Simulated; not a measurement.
# B3LYP/6-31G(d) (spherical functions) run of C2H4AlCl (SMILES C=[CH][AlH][Cl])

Aim: the vertical singlet–triplet gap of C2H4AlCl at B3LYP/6-31G* (spherical functions), from 2 runs. 

The results are computed with an electronic-structure code.

55 further runs of the same task are left out: 55 set aside as unsound or not needed. Runs told in other sessions of the task aren't counted.

### 1 Starting point

C2H4AlCl: 8 atoms, total charge 0, spin state singlet. SMILES: `C=[CH][AlH][Cl]`. The shape is that of a PBE0-D4/def2-TZVP optimisation. This is one conformer, not always the lowest.

Bond lengths: C1–C2 1.335 Å, C2–Al3 1.929 Å, Al3–Cl4 2.104 Å, C1–H5 1.088 Å, C1–H6 1.088 Å, C2–H7 1.090 Å, Al3–H8 1.576 Å. Angles: C1–C2–Al3 121.5°, C2–Al3–Cl4 116.6°, C1–C2–H7 117.1°, Al3–C2–H7 121.4°, C2–C1–H5 121.8°, C2–C1–H6 122.6°, C2–Al3–H8 125.7°, Cl4–Al3–H8 117.6°, H5–C1–H6 115.6°.

### 2 The energy at B3LYP/6-31G(d) (spherical functions)

Input file molecule.yaml:

```yaml
crystal:
  periodic: [false, false, false]
  atoms:
    - {symbol: C, position_ang: [-0.360500, 1.303800, -0.310600]}
    - {symbol: C, position_ang: [0.455600, 0.478900, 0.350300]}
    - {symbol: Al, position_ang: [0.279600, -1.437300, 0.212700]}
    - {symbol: Cl, position_ang: [-1.264200, -2.156100, -1.022900]}
    - {symbol: H, position_ang: [-1.156200, 0.930300, -0.951000]}
    - {symbol: H, position_ang: [-0.276800, 2.387000, -0.246600]}
    - {symbol: H, position_ang: [1.226800, 0.936000, 0.970800]}
    - {symbol: H, position_ang: [1.187800, -2.499800, 0.941600]}
basis:
  gaussian: {orbitals: 6-31G_st_-spherical.json}
hamiltonian: {xc: {name: B3LYP}}
accuracy: high
output: {orbitals: {seedname: orbitals}}
```

The basis set 6-31G* is read from a file made from the Basis Set Exchange's data (not shown).

Run with:

```
$ dft run molecule.yaml --threads 1 --pin off --max-ram 3480MiB --events-out events.jsonl --progress --plain --runs-dir runs
```

The log of the run:

```text
Warning: RAYON_NUM_THREADS=1 ignored (pool sized by the plan → 1); use --threads N
Functional definition: B3LYP
  name "B3LYP"
  parameter a0 = 0.2
  parameter ax = 0.72
  parameter ac = 0.81
  exchange = (1 - a0 - ax)*slater_x + ax*b88_x + a0*exact_x
  correlation = (1 - ac)*vwn_rpa_c + ac*lyp_c
1623 factors; integrals over basis functions are off by at most 8.5e-9 eV
mean field evaluation 1: about -21254.7284 eV, gradient 4.3e1 eV
mean field evaluation 2: about -21250.3774 eV, gradient 5.6e1 eV
mean field evaluation 4: about -21259.7001 eV, gradient 2.8e0 eV
mean field evaluation 8: about -21259.8538 eV, gradient 1.7e-1 eV
mean field evaluation 16: about -21259.8539 eV, gradient 1.1e-5 eV
mean field -21259.85393349 eV, -781.2852216090 hartree, gradient 7.1e-8 eV, S^2 0.000000; 0 other end points of the search recorded, 0 dependent functions left out
reference -21259.85397361 eV, -781.2852230835 hartree; 23, 23 occupied and 49, 49 virtual orbitals, 1623 factors
Total energy: -21259.85397361 eV, -781.2852230835 hartree
```

It took 12 s on 1 thread of Arm Neoverse N1, shared host; peak memory 0.22 GiB.

### 3 The triplet, same level

Input file input.yaml:

```yaml
crystal:
  periodic: [false, false, false]
  atoms:
    - {symbol: C, position_ang: [-0.360500, 1.303800, -0.310600]}
    - {symbol: C, position_ang: [0.455600, 0.478900, 0.350300]}
    - {symbol: Al, position_ang: [0.279600, -1.437300, 0.212700]}
    - {symbol: Cl, position_ang: [-1.264200, -2.156100, -1.022900]}
    - {symbol: H, position_ang: [-1.156200, 0.930300, -0.951000]}
    - {symbol: H, position_ang: [-0.276800, 2.387000, -0.246600]}
    - {symbol: H, position_ang: [1.226800, 0.936000, 0.970800]}
    - {symbol: H, position_ang: [1.187800, -2.499800, 0.941600]}
basis:
  gaussian:
    orbitals: 6-31G_st_-spherical.json
magnetization:
  spin_polarized: true
  initial_magnetization: 2
hamiltonian:
  xc: {name: B3LYP}
accuracy: high
output: {orbitals: {seedname: orbitals}}
```

The basis set 6-31G* is read from a file made from the Basis Set Exchange's data (not shown).

Run with:

```
$ dft run input.yaml --threads 1 --pin off --max-ram 3480MiB --events-out events.jsonl --progress --plain --runs-dir runs
```

The log of the run, shortened:

```text
Warning: RAYON_NUM_THREADS=1 ignored (pool sized by the plan → 1); use --threads N
[... 7 set-up lines as earlier in the session ...]
1623 factors; integrals over basis functions are off by at most 8.5e-9 eV
mean field evaluation 1: about -21240.8144 eV, gradient 4.5e1 eV
mean field evaluation 2: about -21137.8913 eV, gradient 1.1e2 eV
mean field evaluation 4: about -21251.6255 eV, gradient 2.1e1 eV
mean field evaluation 8: about -21255.6951 eV, gradient 4.0e-1 eV
mean field evaluation 16: about -21255.8421 eV, gradient 5.4e-3 eV
mean field evaluation 32: about -21255.8421 eV, gradient 3.9e-7 eV
mean field -21255.84210821 eV, -781.1377897493 hartree, gradient 4.2e-8 eV, S^2 2.004938; 2 other end points of the search recorded, 0 dependent functions left out
reference -21255.84214836 eV, -781.1377912250 hartree; 24, 22 occupied and 48, 50 virtual orbitals, 1623 factors
Total energy: -21255.84214836 eV, -781.1377912250 hartree
```

Wall time 27 s (1 thread of Arm Neoverse N1, shared host); peak memory 0.34 GiB.

### 4 Results

At B3LYP/6-31G* (spherical functions):

| quantity | value |
| --- | --- |
| singlet: total energy | -781.28522 Eh |
| singlet: HOMO energy | -7.82 eV |
| singlet: LUMO energy | -1.72 eV |
| singlet: HOMO–LUMO gap | 6.09 eV |
| triplet: total energy | -781.13779 Eh |
| triplet: HOMO energy (highest over α and β) | -4.06 eV |
| triplet: ⟨S²⟩ | 2.005 |
| vertical energy of the triplet above the singlet | 4.012 eV |

In words: At this shape the triplet lies 4.01 eV (93 kcal/mol) above the singlet.
